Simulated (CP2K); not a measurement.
**GFN1-xTB run of CH3Br (bromomethane)**

Aim: the vertical singlet–triplet gap of CH3Br (bromomethane) at GFN1-xTB, from 2 runs. 

Program for the calculation: CP2K 2026.2.

8 further runs of the same task are left out: 6 that didn't finish, 2 set aside as unsound or not needed.

### 1 The molecule

CH3Br has 5 atoms, charge 0, and is taken as a singlet. As SMILES, `CBr`. Geometry: relaxed at PBE0-D4/def2-TZVP.

Bond lengths: C1–Br2 1.933 Å, C1–H3 1.086 Å, C1–H4 1.086 Å, C1–H5 1.086 Å. Angles: Br2–C1–H3 108.0°, Br2–C1–H4 108.0°, Br2–C1–H5 108.0°, H3–C1–H4 110.9°, H3–C1–H5 110.9°, H4–C1–H5 110.9°.

### 2 The energy at GFN1-xTB

Contents of molecule.xyz:

```xyz
5

C     -0.106300     0.123600     0.088400
Br     1.001100    -1.164400    -0.833200
H      0.516500     0.973700     0.351300
H     -0.506300    -0.354100     0.978000
H     -0.905000     0.421200    -0.584500
```

Contents of gas.inp:

```
&GLOBAL
  PROJECT gas
  RUN_TYPE ENERGY
  PRINT_LEVEL MEDIUM
&END

&FORCE_EVAL
  METHOD Quickstep
  &DFT
    ! Quickstep
    &QS
      METHOD XTB
      EPS_DEFAULT 1.0E-10
      &XTB
        GFN_TYPE 1
        CHECK_ATOMIC_CHARGES F
      &END
    &END
    ! no periodic images
    &POISSON
      PERIODIC NONE
      POISSON_SOLVER ANALYTIC
    &END
    &SCF
      SCF_GUESS ATOMIC
      EPS_SCF 1.0E-07
      MAX_SCF 100
      ADDED_MOS 8
      &DIAGONALIZATION
        ALGORITHM STANDARD
      &END
      &MIXING
        METHOD BROYDEN_MIXING
        ALPHA 0.4
        NBUFFER 8
      &END
    &END
    &PRINT
      &MOMENTS
        PERIODIC F
        REFERENCE COM
        MAX_MOMENT 1
      &END
      &MO ON
        ENERGIES T
        OCCUPATION_NUMBERS T
        NDIGITS 6
        &EACH
          QS_SCF 0
        &END
        ADD_LAST NUMERIC
      &END
      &HIRSHFELD OFF
      &END
    &END
  &END
  ! structure
  &SUBSYS
    &CELL
      ABC 13.9 14.1 13.8
      PERIODIC NONE
    &END
    &TOPOLOGY
      COORD_FILE_NAME molecule.xyz
      COORD_FILE_FORMAT XYZ
      &CENTER_COORDINATES
      &END
    &END
  &END
&END
```

Run with:

```bash
OMP_NUM_THREADS=1 cp2k.psmp gas.inp > gas.out
```

The log of the run:

```text
CP2K| version string:                                       CP2K version 2026.2
[...]
 GLOBAL| Method name                                                        CP2K
[...]
 GLOBAL| Run type                                                         ENERGY
[...]
                             - Atoms:                                          5
[...]
                             - Spherical basis functions:                     19
[...]
 Number of electrons:                                                         14
[...]
     1 NoMix/Diag. 0.40E+00    0.0     0.25565370        -7.5866312715 -7.59E+00
[...]
    15 Broy./Diag. 0.40E+00    0.0     0.00000003        -7.6033069496  3.00E-10
  *** SCF run converged in    15 steps ***
[...]
 TB_DIPOLE| Moment [Debye]         -0.55858533       0.64965564       0.46482981
 TB_DIPOLE| Derivative [a.u.]       0.00000000       0.00000000       0.00000000
[...]
 ENERGY| Total FORCE_EVAL ( QS ) energy [hartree]             -7.603306949642648
[...]
```

Run time: 0.34 s. Hardware: 1 thread of Arm Neoverse V1, shared host.

### 3 The triplet

molecule.xyz is that of step 2.

Contents of calc.inp:

```
&GLOBAL
  PROJECT_NAME calc
  RUN_TYPE ENERGY
  PRINT_LEVEL MEDIUM
&END GLOBAL

&FORCE_EVAL
  METHOD Quickstep
  &DFT
    CHARGE 0
    MULTIPLICITY 3
    UNRESTRICTED_KOHN_SHAM T
    # Quickstep
    &QS
      METHOD XTB
      EPS_DEFAULT 1.0E-10
      &XTB
        GFN_TYPE 1
        CHECK_ATOMIC_CHARGES F
      &END XTB
    &END QS
    &POISSON
      PERIODIC NONE
      POISSON_SOLVER ANALYTIC
    &END POISSON
    # SCF settings
    &SCF
      SCF_GUESS ATOMIC
      EPS_SCF 1.0E-07
      MAX_SCF 40
      &OT ON
        MINIMIZER CG
        PRECONDITIONER FULL_SINGLE_INVERSE
      &END OT
      &OUTER_SCF
        EPS_SCF 1.0E-07
        MAX_SCF 10
      &END OUTER_SCF
    &END SCF
    &PRINT
      &MOMENTS
        PERIODIC F
        REFERENCE COM
        MAX_MOMENT 1
      &END MOMENTS
      &MO_CUBES
        NLUMO 3
        NHOMO -1
        WRITE_CUBE F
      &END MO_CUBES
      &HIRSHFELD OFF
      &END HIRSHFELD
    &END PRINT
  &END DFT
  &SUBSYS
    &CELL
      ABC [angstrom] 13.9 14.1 13.8
      PERIODIC NONE
    &END CELL
    &TOPOLOGY
      COORD_FILE_NAME molecule.xyz
      COORD_FILE_FORMAT XYZ
      &CENTER_COORDINATES
      &END CENTER_COORDINATES
    &END TOPOLOGY
  &END SUBSYS
&END FORCE_EVAL
```

Run with:

```bash
OMP_NUM_THREADS=1 cp2k.psmp -i calc.inp > calc.out 2>&1
```

The log of the run:

```text
CP2K| version string:                                       CP2K version 2026.2
[...]
 GLOBAL| Method name                                                        CP2K
[...]
 GLOBAL| Run type                                                         ENERGY
[...]
                             - Atoms:                                          5
[...]
                             - Spherical basis functions:                     19
[...]
 Number of electrons:                                                          8
[...]
     1 OT CG       0.80E-01    0.0     0.01326404        -7.4067496650 -7.41E+00
[...]
     7 OT CG       0.18E+00    0.0     0.00000006        -7.4089448545 -3.53E-13
  *** SCF run converged in     7 steps ***
[...]
 TB_DIPOLE| Moment [Debye]         -0.13513034       0.04863801       0.20234699
 TB_DIPOLE| Derivative [a.u.]       0.00000000       0.00000000       0.00000000
[...]
 ENERGY| Total FORCE_EVAL ( QS ) energy [hartree]             -7.408944854452871
[...]
```

It took 1.9 s on 1 thread of Arm Neoverse V1, shared host.

### 4 Summary of results

Level: GFN1-xTB.

| quantity | value |
| --- | --- |
| singlet: total energy | -7.60331 Eh |
| singlet: dipole moment (from atomic charges alone) | 0.97 D |
| singlet: HOMO energy | -11.57 eV |
| singlet: LUMO energy | -6.47 eV |
| singlet: HOMO–LUMO gap | 5.10 eV |
| singlet: dispersion energy | -2.36 kJ/mol |
| triplet: total energy | -7.40894 Eh |
| triplet: dipole moment (from atomic charges alone) | 0.25 D |
| triplet: HOMO energy (highest over α and β) | -6.70 eV |
| triplet: dispersion energy | -2.36 kJ/mol |
| vertical energy of the triplet above the singlet | 5.289 eV |

The method runs without spin polarisation, so open shells lack the exchange term that lowers high spin: such gaps come out too high and can have the wrong sign. At this shape the triplet lies 5.29 eV (510 kJ/mol) above the singlet. The dipole (singlet) comes from point charges on the atoms alone, without atomic dipoles, so it is partial. The dipole (triplet) comes from point charges on the atoms alone, without atomic dipoles, so it is partial.
